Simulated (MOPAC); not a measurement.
# BSiH4SClO (SMILES [SiH3]OB(S)Cl): MNDOD

Aim: the vertical ionisation energy of BSiH4SClO at MNDOD, from 2 runs. 

Program for the calculation: MOPAC 23.2.5.

13 further runs of the same task are left out: 13 set aside as unsound or not needed.

## (1) The system as given

BSiH4SClO: 9 atoms, total charge 0, spin state singlet. As SMILES, `[SiH3]OB(S)Cl`. Geometry: optimised at MNDOD. This is one conformer, not always the lowest.

Bond lengths: Si1–O2 1.718 Å, O2–B3 1.345 Å, B3–S4 1.744 Å, B3–Cl5 1.758 Å, Si1–H6 1.410 Å, Si1–H7 1.410 Å, Si1–H8 1.411 Å, S4–H9 1.335 Å. Some angles: Si1–O2–B3 168.8°, O2–B3–S4 120.2°, O2–B3–Cl5 116.3°, S4–B3–Cl5 123.5°, O2–Si1–H6 109.0°, O2–Si1–H7 110.4°, O2–Si1–H8 108.2°, B3–S4–H9 105.9°, H6–Si1–H7 109.9°, H6–Si1–H8 109.9°.

## (2) Vibrational wavenumbers at MNDOD

calc.mop reads:

```
MNDOD SINGLET FORCE THERMO THREADS=1 AUX(PRECISION=6)
BClH4OSSi, MNDOD

Si     1.170129 +1     0.575947 +1     1.326810 +1
O      0.088665 +1     0.093367 +1     0.081900 +1
B     -0.836796 +1    -0.035033 +1    -0.885446 +1
S     -1.162978 +1    -1.599104 +1    -1.583383 +1
Cl    -1.659030 +1     1.438699 +1    -1.377118 +1
H      2.374788 +1     1.018213 +1     0.741723 +1
H      0.601903 +1     1.611864 +1     2.097005 +1
H      1.419322 +1    -0.541249 +1     2.151476 +1
H     -2.112124 +1    -1.398818 +1    -2.501155 +1
```

Launch:

```sh
mopac calc.mop
```

calc.out:

```text
MOPAC v23.2.5
MNDOD CALCULATION RESULTS
[...]
           Empirical Formula: H4 O Si B S Cl  =     9 atoms
      MOLECULAR POINT GROUP   :   C1
[...]
 DIPOLE           X         Y         Z       TOTAL
 POINT-CHG.     0.508    -1.794    -0.152     1.871
 HYBRID        -0.159     1.139     0.088     1.153
 SUM            0.349    -0.656    -0.064     0.746
          GRADIENT NORM =   0.09759
[...]
         ENERGY IS NOT MEANINGFULL. ZERO POINT ENERGY PRINTED
[...]
 FREQUENCY           -15.92         Si1 -- H 8         +33.6% (-99.9%)      0.6%
[...]
 FREQUENCY            35.03         Si1 -- O 2         +26.7% (999.0%)      0.0%
[...]
 FREQUENCY          2393.33         Si1 -- H 8         +59.3% ( 77.7%)     99.3%
[...]
 FREQUENCY          2395.24         Si1 -- H 6         +61.7% ( 79.3%)     99.5%
[...]
 FREQUENCY          2408.97         Si1 -- H 6         +36.4% ( 59.4%)     98.7%
[...]
 FREQUENCY          2977.27         S 4 -- H 9         +99.9% (100.0%)    100.0%
[...]
   TEMP. (K)   PARTITION FUNCTION   H.O.F.    ENTHALPY  HEAT CAPACITY ENTROPY
                                   KCAL/MOL   CAL/MOLE    CAL/K/MOL  CAL/K/MOL
 298.00  VIB.     0.7401D+03                  2884.5225    17.0690    22.8090
         ROT.     0.4178D+06                   888.3052     2.9809    28.7015
         INT.     0.3092D+09                  3772.8277    20.0499    51.5105
         TRA.     0.1375D+28                  1480.5087     4.9681    40.4151
         TOT.                     -140.355    5253.3364    25.0180    91.9255
 200.00  VIB.     0.1380D+03                  1442.3465    12.2795    17.0041
         ROT.     0.2297D+06                   596.1780     2.9809    27.5128
[...]
           FORCE CONSTANT IN CARTESIAN COORDINATES (Millidynes/A)
    ATOM   CHEMICAL       X               Y               Z
   NUMBER   SYMBOL  FORCE CONSTANT  FORCE CONSTANT  FORCE CONSTANT
      1      Si        6.644023        5.445771        5.517639
      2       O       13.081744        1.234137        0.515972
      3       B       10.220413        6.536785        1.380702
      4       S        6.467612        4.295914        0.240515
      5      Cl        0.851049        4.548398        0.153404
      6       H        0.746374        0.407624        3.005021
      7       H        0.783709        2.297405        1.069204
      8       H        0.726551        2.388401        1.042320
      9       H        4.311206        1.232386        0.080636
[...]
 * JOB ENDED NORMALLY *
[...]
```

Wall time 0.26 s (1 thread of Intel Xeon 6975P-C (Granite Rapids), shared host).

## (3) The doublet cation: a single-point energy at MNDOD

calc.mop reads:

```
MNDOD CHARGE=1 DISP 1SCF DOUBLET UHF AUX(PRECISION=9) THREADS=1
BClH4OSSi energy

Si 1.170129 1 0.575947 1 1.326810 1
O 0.088665 1 0.093367 1 0.081900 1
B -0.836796 1 -0.035033 1 -0.885446 1
S -1.162978 1 -1.599104 1 -1.583383 1
Cl -1.659030 1 1.438699 1 -1.377118 1
H 2.374788 1 1.018213 1 0.741723 1
H 0.601903 1 1.611864 1 2.097005 1
H 1.419322 1 -0.541249 1 2.151476 1
H -2.112124 1 -1.398818 1 -2.501155 1
```

Launch:

```sh
mopac calc.mop
```

calc.out:

```text
MOPAC v23.2.5
MNDOD CALCULATION RESULTS
[...]
           Empirical Formula: H4 O Si B S Cl  =     9 atoms
      MOLECULAR POINT GROUP   :   C1
[...]
     SCF FIELD WAS ACHIEVED
[...]
                              SUM =         74.12341 KCAL/MOL = FINAL HEAT OF FORMATION
          TOTAL ENERGY            =       -983.72524 EV
          ELECTRONIC ENERGY       =      -2901.40979 EV
          CORE-CORE REPULSION     =       1917.68455 EV
          COSMO AREA              =        155.46 SQUARE ANGSTROMS
          COSMO VOLUME            =        149.06 CUBIC ANGSTROMS
          IONIZATION POTENTIAL    =         15.741937 EV
          ALPHA SOMO LUMO (EV)    =        -15.825 -5.489
          BETA  SOMO LUMO (EV)    =        -15.742 -8.903
          NO. OF ALPHA ELECTRONS  =         15
          NO. OF BETA  ELECTRONS  =         14
          MOLECULAR WEIGHT        =        126.4395         POINT GROUP:  C1
[...]
                             CARTESIAN COORDINATES
   1   Si        1.170129000     0.575947000     1.326810000
   2    O        0.088665000     0.093367000     0.081900000
   3    B       -0.836796000    -0.035033000    -0.885446000
   4    S       -1.162978000    -1.599104000    -1.583383000
   5   Cl       -1.659030000     1.438699000    -1.377118000
   6    H        2.374788000     1.018213000     0.741723000
   7    H        0.601903000     1.611864000     2.097005000
   8    H        1.419322000    -0.541249000     2.151476000
   9    H       -2.112124000    -1.398818000    -2.501155000
           Empirical Formula: H4 O Si B S Cl  =     9 atoms
      MOLECULAR POINT GROUP   :   C1
[...]
              NET ATOMIC CHARGES AND DIPOLE CONTRIBUTIONS
  ATOM NO.   TYPE          CHARGE      No. of ELECS.   s-Pop       p-Pop       d-Pop
    1         Si           1.266019        2.7340     0.96889     1.48741     0.27769
    2          O          -0.399769        6.3998     1.66886     4.73091
    3          B          -0.246138        3.2461     1.19381     2.05233
    4          S           1.109539        4.8905     1.69052     3.14639     0.05356
    5         Cl           0.164578        6.8354     1.94040     4.86098     0.03403
    6          H          -0.272588        1.2726     1.27259
    7          H          -0.273232        1.2732     1.27323
    8          H          -0.278594        1.2786     1.27859
    9          H          -0.069814        1.0698     1.06981
 DIPOLE           X         Y         Z       TOTAL
 POINT-CHG.    -2.060    -6.949    -3.746     8.159
 HYBRID        -0.321     1.336    -0.014     1.374
 SUM           -2.381    -5.612    -3.760     7.163
[...]
                    (S**2)  =    0.765275
[...]
 * JOB ENDED NORMALLY *
[...]
```

It took 0.04 s on 1 thread of Intel Xeon 6975P-C (Granite Rapids), shared host.

## (4) Outcome

At MNDOD:

| quantity | value |
| --- | --- |
| run 2, MNDOD: heat of formation | -140.4 kcal/mol |
| run 2, MNDOD: lowest harmonic wavenumber | 16i cm⁻¹ (imaginary) |
| run 2, MNDOD: highest harmonic wavenumber | 2977 cm⁻¹ |
| doublet cation: total energy | -36.15124 Eh |
| doublet cation: HOMO energy (over α and β) | -15.74 eV |
| doublet cation: LUMO energy (over α and β) | -8.90 eV |
| doublet cation: heat of formation | 74.1 kcal/mol |
| doublet cation: ⟨S²⟩ | 0.765 |
| vertical ionisation energy (to the doublet cation) | 9.301 eV |

The vertical ionisation energy comes to 9.30 eV (897 kJ/mol). 1 mode is imaginary (lowest 16i cm⁻¹); so small a value may be numerical noise or a very soft motion.
